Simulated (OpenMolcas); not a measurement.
**[SiCl3]+ (SMILES Cl[Si+](Cl)Cl), step by step**

Aim: a single-point energy (HF/ANO-R0), then the energy (CASSCF(2,2)/ANO-R1), then an energy scan (CASPT2(2,2)/ANO-R1), then an energy scan (SC-NEVPT2(2,2)/ANO-R1), then the energy along one coordinate (MC-PDFT[tPBE](2,2)/ANO-R1) of [SiCl3]+. 

Program for the calculation: OpenMolcas 26.06.

## (1) Starting point

[SiCl3]+ has 4 atoms, charge +1, and is taken as a singlet. As SMILES, `Cl[Si+](Cl)Cl`. Geometry: relaxed at PBE0-D4/def2-TZVP.

Bond lengths: Cl1–Si2 1.947 Å, Si2–Cl3 1.947 Å, Si2–Cl4 1.947 Å. Angles: Cl1–Si2–Cl3 120.0°, Cl1–Si2–Cl4 120.0°, Cl3–Si2–Cl4 120.0°.

## (2) A single-point energy at HF/ANO-R0 (sfX2C) (run 1)

geom.xyz reads:

```xyz
4

Cl    -1.556000    -0.622300     0.990900
Si     0.000000    -0.000100    -0.000100
Cl     1.772000    -0.669600     0.449500
Cl    -0.216000     1.292000    -1.440300
```

step1.input reads:

```
&GATEWAY
 Coord=geom.xyz
 Basis=ANO-R0
 Group=NoSym

&SEWARD

&SCF
 Charge=1
 PrOrbitals=0

&LOCALISATION
 Occupied
 Freeze
 Pipek-Mezey

&LOCALISATION
 FileOrb=$Project.LocOrb
 Virtual
 Pipek-Mezey
```

Run with:

```bash
$ export MOLCAS_MEM=1860
$ pymolcas step1.input > step1.log
```

Output, cut to the lines that bear on the results:

```text
--- Start Module: gateway ---
[...]
--- Stop Module: gateway /rc=_RC_ALL_IS_WELL_ ---
[...]
      Basis functions           36
[...]
       Convergence after  11 Iterations
[...]
::    Total SCF energy                              -1671.8215793919
[...]
      Total spin, S                                     0.0000000000
[...]
      Total electronic charge=   64.000000
      Total            charge=    1.000000
[...]
      Dipole Moment (debye):
      Origin of the operator (angstrom)=   -0.0000    0.0000    0.0000
                   X=  4.6142E-05               Y= -4.9250E-04               Z= -5.2986E-04           Total=  7.2487E-04
      Center of Charge (angstrom)
[...]
--- Start Module: localisation ---
[...]
--- Stop Module: localisation /rc=_RC_ALL_IS_WELL_ ---
--- Start Module: localisation ---
[...]
--- Stop Module: localisation /rc=_RC_ALL_IS_WELL_ ---
[...]
```

Run time: 3 s. Hardware: 1 thread of Arm Neoverse V1, shared host; peak memory 0.38 GiB.

## (3) A single-point energy at CASSCF(2,2)/ANO-R1 (sfX2C, RICD fitting) (run 2)

geom.xyz is that of step 2.

step2.input reads:

```
* Cl3Si CASSCF
>>> EXPORT MOLCAS_PRINT=2

&GATEWAY
  Coord = geom.xyz
  Basis = ANO-R0
  Group = NoSym

&SEWARD

&RASSCF
  FileOrb = $CurrDir/step1.LocOrb
  Alter = 2
  1 26 32
  1 33 35
  Spin = 1
  Nactel = 2 0 0
  Inactive = 31
  Ras2 = 2
  OrbListing = Nothing
>>> COPY $Project.RunFile RUNFIL1
>>> COPY $Project.RasOrb INPORB

&GATEWAY
  Coord = geom.xyz
  Basis = ANO-R1
  Group = NoSym
  RICD

&SEWARD
>>> COPY $Project.RunFile RUNFIL2

&EXPBAS

&RASSCF
  FileOrb = $Project.ExpOrb
  Spin = 1
  Nactel = 2 0 0
  Inactive = 31
  Ras2 = 2
  OrbListing = Nothing
  OrbAppear = Compact
```

Run with:

```bash
$ export MOLCAS_MEM=1860
$ pymolcas step2.input > step2.log
```

Output, cut to the lines that bear on the results:

```text
--- Start Module: gateway ---
[...]
      Basis functions           36
[...]
      Number of active orbitals                  2
[...]
      Spin quantum number                      0.0
[...]
      Active orbitals                            2
[...]
      Number of CSFs                             3
[...]
      Number of root(s) required                 1
[...]
      Convergence after 10 iterations
[...]
      printout of CI-coefficients larger than  0.05 for root  1
      energy=   -1671.830195
      conf/sym  11     Coeff  Weight
             1  20   0.99537 0.99075
             3  02  -0.09617 0.00925
      Natural orbitals and occupation numbers for root  1
      sym 1:   1.981503   0.018497
      ************************************************************************************************************************
      *                                                    Final results                                                     *
[...]
::    RASSCF root number  1 Total energy:  -1671.83019502
[...]
      Basis functions           72
[...]
      Convergence after 37 iterations
[...]
::    RASSCF root number  1 Total energy:  -1672.17047089
[...]
      Total electronic charge=   64.000000
      Total            charge=    1.000000
[...]
```

Wall time 13 s (1 thread of Arm Neoverse V1, shared host); peak memory 0.38 GiB.

## (4) The energy along one coordinate at CASPT2(2,2)/ANO-R1 (sfX2C, RICD fitting, ipea shift 0.25 Eh, pt2 variant SS) (run 3)

step3.inp reads:

```
>>> EXPORT MOLCAS_PRINT=2
>>> COPY $CurrDir/step2.RasOrb $Project.RasOrb
>>> ForEach K in (1, 2, 3, 4, 5, 6, 7, 8, 9)
&gateway
coord=$CurrDir/point$K.xyz
basis=ANO-R1
group=NoSym
ricd
&seward
&rasscf
fileorb=$Project.RasOrb
spin=1
nactel=2 0 0
inactive=31
ras2=2
orblisting=Nothing
orbappear=Compact
&caspt2
imaginary=0.2
frozen=20
>>> EndDo
```

Run with:

```bash
$ export MOLCAS_MEM=1860
$ pymolcas step3.inp > step3.log
```

Output:

```text
--- Start Module: gateway ---

                                              &GATEWAY

                       available to each process: 1.9 GB of memory, 1 thread

++    Symmetry information:
      ---------------------

                    Character Table for C1

                             E
                    a        1  x, y, xy, Rz, z, xz, Ry, yz, Rx, I
--

++    Basis set information:
      ----------------------

      Basis set label: CL.ANO-R...4S3P1D.

      Electronic valence basis set:
      ------------------
      Associated Effective Charge  17.000000 au
      Associated Actual Charge     17.000000 au
      Nuclear Model: Finite nucleus - Gaussian distribution
        Gaussian exponent, Xi/bohr**(-2):  3.84638E+08

      Shell  nPrim  nBasis  Cartesian Spherical Contaminant
         s      17       4        X
         p      11       3        X
         d       7       1                 X

      Basis set label: SI.ANO-R...4S3P1D.

      Electronic valence basis set:
      ------------------
      Associated Effective Charge  14.000000 au
      Associated Actual Charge     14.000000 au
      Nuclear Model: Finite nucleus - Gaussian distribution
        Gaussian exponent, Xi/bohr**(-2):  4.34677E+08

      Shell  nPrim  nBasis  Cartesian Spherical Contaminant
         s      16       4        X
         p      11       3        X
         d       7       1                 X

      Basis set label: CL.ANO-R...4S3P1D.

      Electronic valence basis set:
      ------------------
      Associated Effective Charge  17.000000 au
      Associated Actual Charge     17.000000 au
      Nuclear Model: Finite nucleus - Gaussian distribution
        Gaussian exponent, Xi/bohr**(-2):  3.84638E+08

      Shell  nPrim  nBasis  Cartesian Spherical Contaminant
         s      17       4        X
         p      11       3        X
         d       7       1                 X
--

++    Molecular structure info:
      -------------------------

                    ************************************************
                    **** Cartesian Coordinates / bohr, angstrom ****
                    ************************************************

     Center  Label                x              y              z                     x              y              z
        1      CL1             -2.646080      -1.058281       1.685071             -1.400245      -0.560018       0.891701
        2      SI2              0.000000      -0.000189      -0.000189              0.000000      -0.000100      -0.000100
        3      CL3              3.348595      -1.265361       0.849432              1.772000      -0.669600       0.449500
        4      CL4             -0.408181       2.441526      -2.721773             -0.216000       1.292000      -1.440300

                    ***************************************
                    *    InterNuclear Distances / bohr    *
                    ***************************************

               1 CL1           2 SI2           3 CL3           4 CL4
    1 CL1      0.000000
    2 SI2      3.310800        0.000000
    3 CL3      6.056178        3.679076        0.000000
    4 CL4      6.056163        3.679076        6.372431        0.000000

                    *******************************************
                    *    InterNuclear Distances / angstrom    *
                    *******************************************

               1 CL1           2 SI2           3 CL3           4 CL4
    1 CL1      0.000000
    2 SI2      1.752000        0.000000
    3 CL3      3.204791        1.946883        0.000000
    4 CL4      3.204783        1.946883        3.372145        0.000000
--

            Nuclear Potential Energy            342.05772278 au

--- Stop Module: gateway /rc=_RC_ALL_IS_WELL_ ---
--- Module gateway spent 1 second ---

--- Start Module: seward ---

                                              &SEWARD

                       available to each process: 1.9 GB of memory, 1 thread

               SEWARD will generate:
                  Multipole Moment integrals up to order  2
                  Kinetic Energy integrals
                  Nuclear Attraction integrals (finite nuclei - Gaussian type)
                  One-Electron Hamiltonian integrals
                  Velocity integrals
                  Relativistic X2C integrals
                  Orbital angular momentum around (  0.0775   0.0310  -0.0493 )
                  Velocity quadrupole around (  0.0775   0.0310  -0.0493 )
                  Atomic mean-field integrals
                  RI decomposed two-electron repulsion integrals stored Cholesky style
                   - acCD auxiliary basis
                   - CD Threshold:   1.00E-04

                   Integrals are discarded if absolute value <: 1.00E-14
                   Integral cutoff threshold is set to       <: 1.00E-16

            Nuclear Potential Energy            342.05772278 au

      Basis set specifications :
      Symmetry species         a
      Basis functions           72

--- Stop Module: seward /rc=_RC_ALL_IS_WELL_ ---
--- Module seward spent 2 seconds ---

--- Start Module: rasscf ---

                                              &RASSCF

                       available to each process: 1.9 GB of memory, 1 thread

      Header of the ONEINT file:
      --------------------------

      OrdInt status: non-squared

[... 89 lines left out ...]
      Convergence after 32 iterations
[... 12 lines left out ...]
      conf/sym  11     Coeff  Weight
[... 14 lines left out ...]
      RASSCF energy for state  1                  -1672.14095345
[... 42 lines left out ...]
      Dipole Moment (debye):
[... 123 lines left out ...]
      Imaginary shift                            0.20
[... 50 lines left out ...]
      Total energy:           -1672.6140967004
[... 251 lines left out ...]
                                         RASSCF iterations: Energy and convergence statistics
[... 22 lines left out ...]
      energy=   -1672.171128
[... 11 lines left out ...]
++    Final optimization conditions:
[... 17 lines left out ...]
      Von Neumann Entropy (Root   1) =  0.06896
[... 110 lines left out ...]
 ###    WARNING: User changed nr of frozen orbitals.                         ###
[... 88 lines left out ...]
      Reference energy:       -1672.1711276711
[... 185 lines left out ...]
      Nuclear repulsion energy =  319.87331275
[... 90 lines left out ...]
      printout of CI-coefficients larger than  0.05 for root  1
[... 9 lines left out ...]
      *                                                    Final results                                                     *
[... 19 lines left out ...]
::    RASSCF root number  1 Total energy:  -1672.16092198
[... 98 lines left out ...]
      Spin density orbitals for root   1 are written to the SPDORB.1 file
[... 98 lines left out ...]
  FINAL CASPT2 RESULT:
[... 30 lines left out ...]
::    CASPT2 Root  1     Total energy:  -1672.63371677
[... 249 lines left out ...]
      Note: transformation to natural orbitals
[... 8 lines left out ...]
      Natural orbitals and occupation numbers for root  1
[... 20 lines left out ...]
      Final state energy(ies):
[... 101 lines left out ...]
      Natural orbitals for root   1 are written to the RASORB.1 file
[... 72 lines left out ...]
 Compute H0 matrices for state    1
[... 33 lines left out ...]
      Reference weight:           0.83161
[... 264 lines left out ...]
      Convergence after 14 iterations
[... 12 lines left out ...]
      conf/sym  11     Coeff  Weight
[... 14 lines left out ...]
      RASSCF energy for state  1                  -1672.07818603
[... 42 lines left out ...]
      Dipole Moment (debye):
[... 123 lines left out ...]
      Imaginary shift                            0.20
[... 48 lines left out ...]
      Total energy:           -1672.5399760676
[... 255 lines left out ...]
                                         RASSCF iterations: Energy and convergence statistics
[... 22 lines left out ...]
      energy=   -1672.047324
[... 11 lines left out ...]
++    Final optimization conditions:
[... 17 lines left out ...]
      Von Neumann Entropy (Root   1) =  0.78476
[... 110 lines left out ...]
 ###    WARNING: User changed nr of frozen orbitals.                         ###
[... 86 lines left out ...]
      Reference energy:       -1672.0473242412
[... 190 lines left out ...]
      Nuclear repulsion energy =  266.45283589
[... 90 lines left out ...]
      printout of CI-coefficients larger than  0.05 for root  1
[... 9 lines left out ...]
      *                                                    Final results                                                     *
[... 19 lines left out ...]
::    RASSCF root number  1 Total energy:  -1672.03652432
[... 99 lines left out ...]
      Spin density orbitals for root   1 are written to the SPDORB.1 file
[... 95 lines left out ...]
  FINAL CASPT2 RESULT:
[... 30 lines left out ...]
::    CASPT2 Root  1     Total energy:  -1672.49154432
[... 249 lines left out ...]
      Note: transformation to natural orbitals
[... 8 lines left out ...]
      Natural orbitals and occupation numbers for root  1
[... 20 lines left out ...]
      Final state energy(ies):
[... 101 lines left out ...]
      Natural orbitals for root   1 are written to the RASORB.1 file
[... 72 lines left out ...]
 Compute H0 matrices for state    1
[... 31 lines left out ...]
      Reference weight:           0.83585
[... 264 lines left out ...]
      Convergence after  8 iterations
[... 12 lines left out ...]
      conf/sym  11     Coeff  Weight
[... 14 lines left out ...]
      RASSCF energy for state  1                  -1672.03506373
[... 42 lines left out ...]
      Dipole Moment (debye):
[... 49 lines left out ...]
      NBO located      0.999 non-bonded electrons on atom SI2
      NBO located      0.970 non-bonded electrons on atom CL3
      NBO located      0.998 non-bonded electrons on atom CL3
      NBO located      1.000 non-bonded electrons on atom CL3
      NBO located      1.000 non-bonded electrons on atom CL3
      NBO located      1.000 non-bonded electrons on atom CL3
      NBO located      1.000 non-bonded electrons on atom CL3
      NBO located      0.983 non-bonded electrons on atom CL4
      NBO located      0.998 non-bonded electrons on atom CL4
      NBO located      1.000 non-bonded electrons on atom CL4
      NBO located      1.000 non-bonded electrons on atom CL4
      NBO located      1.000 non-bonded electrons on atom CL4
      NBO located      1.000 non-bonded electrons on atom CL4
      The remaining   10.051 electrons are to be considered as diffuse
--

--

      Average orbitals are written to the RASORB file
      Natural orbitals for root   1 are written to the RASORB.1 file
      Spin density orbitals for root   1 are written to the SPDORB.1 file

--- Stop Module: rasscf /rc=_RC_ALL_IS_WELL_ ---
--- Module rasscf spent 1 second ---

--- Start Module: caspt2 ---

                                              &CASPT2

                       available to each process: 1.9 GB of memory, 1 thread

 ###############################################################################
 ###    WARNING: User changed nr of frozen orbitals.                         ###
 ###############################################################################

++    Wave function specifications:
      -----------------------------

      Number of closed shell electrons          22
      Number of electrons in active shells       2
      Max number of holes in RAS1 space          0
      Max number of electrons in RAS3 space      0
      Number of inactive orbitals               11
      Number of active orbitals                  2
      Number of secondary orbitals              39
      Spin quantum number                      0.0
      State symmetry                             1
      Number of CSFs                             3
      Number of CASSCF root(s) available         1
      CASPT2 state passed to geometry opt.       1
      A file JOBMIX will be created
      This is a CASSCF or RASSCF reference function
--

++    Orbital specifications:
      -----------------------

      Symmetry species                           1
                                                 a
      Frozen orbitals                           20
      Inactive orbitals                         11
      Active orbitals                            2
      Secondary orbitals                        39
      Deleted orbitals                           0
      Number of basis functions                 72
--

++    CASPT2 specifications:
      ----------------------

      Type of calculation                        SS-CASPT2
      Fock operator                              state-specific
      IPEA shift                                 0.25
      Real shift                                 0.00
      Imaginary shift                            0.20
      The input orbitals will be transformed to quasi-canonical
--

--------------------------------------------------------------------------------
 Estimated memory requirements:
  POLY3 :                   250070
  RHS:                      363776
  SIGMA :                   352960
  PRPCTL:                        0
 Available workspace:    232488862

++ CASPT2 computation for group   1

********************************************************************************
 Multi-State initialization phase begins for group   1
--------------------------------------------------------------------------------
********************************************************************************
 Compute H0 matrices for state    1
--------------------------------------------------------------------------------
--------------------------------------------------------------------------------
 H0 matrices have been computed.

********************************************************************************
  CASPT2 EQUATION SOLUTION
--------------------------------------------------------------------------------

  Total nr of CASPT2 parameters:
   Before reduction:      142301
   After  reduction:      137797

 Variance of |WF0>:       1.1003638174

 The contributions to the second order correlation energy in atomic units.
-----------------------------------------------------------------------------------------------------------------------------
  IT.      VJTU        VJTI        ATVX        AIVX        VJAI        BVAT        BJAT        BJAI        TOTAL       RNORM
-----------------------------------------------------------------------------------------------------------------------------
   1    -0.000000   -0.000002   -0.000000   -0.011203   -0.025435   -0.000007   -0.050687   -0.362257   -0.449590    0.000710
   2    -0.000000   -0.000002   -0.000000   -0.011236   -0.025445   -0.000007   -0.050699   -0.362272   -0.449661    0.000061
   3    -0.000000   -0.000002   -0.000000   -0.011237   -0.025445   -0.000007   -0.050698   -0.362271   -0.449661    0.000004
-----------------------------------------------------------------------------------------------------------------------------

  FINAL CASPT2 RESULT:

      Reference energy:       -1672.0350637265
      E2 (Non-variational):      -0.4496601207
      Shift correction:          -0.0037207089
      E2 (Variational):          -0.4533808296
      Total energy:           -1672.4884445561
      Residual norm:              0.0000002069
      Reference weight:           0.83610

      Contributions to the CASPT2 correlation energy
      Active & Virtual Only:         -0.0000066757
      One Inactive Excited:          -0.0619347570
      Two Inactive Excited:          -0.3877186880

++ Denominators, etc.
--------------------------------------------------------------------------------------------------------------
 Report on small energy denominators, large coefficients, and large energy contributions.
CASE  SYMM ACTIVE-MIX  NON-ACTIVE INDICES          DENOMINATOR     RHS VALUE       COEFFICIENT     CONTRIBUTION
VJTU     1  Mu1.0001  In1.030                       0.19929058     -0.00000001      0.00000002     -0.00000000
VJTU     1  Mu1.0002  In1.030                       0.28537209     -0.00000025      0.00000060     -0.00000000
VJTU     1  Mu1.0001  In1.031                       0.19928559     -0.00000000      0.00000000     -0.00000000
[... 37 lines of this table left out ...]
BJAIM    1  Se1.060 In1.030 Se1.060 In1.031         2.46925324     -0.08504534      0.03421725     -0.00291002
--

   (Skipping property calculation,
    use PROP keyword to activate)
--

  Total CASPT2 energies:
::    CASPT2 Root  1     Total energy:  -1672.48844456

  A NEW JOBIPH FILE NAMED 'JOBMIX' IS PREPARED.
********************************************************************************
--- Stop Module: caspt2 /rc=_RC_ALL_IS_WELL_ ---

>>> END FOREACH

.##################.
.# Happy landing! #.
.##################.

    Timing: Wall=65.65 User=59.34 System=6.18
```

Run time: 66 s. Hardware: 1 thread of Arm Neoverse V1, shared host; peak memory 0.086 GiB.

The scan, from its lowest point:

```
Si2–Cl1 (Å)  energy (kJ/mol)
      1.752             82.6
      1.947              0.0
      2.142             31.1
      2.434            141.2
      2.823            277.2
      3.310            369.4
      3.894            404.4
      4.673            412.1
      5.841            412.5
```

[end of part 1 of 3]
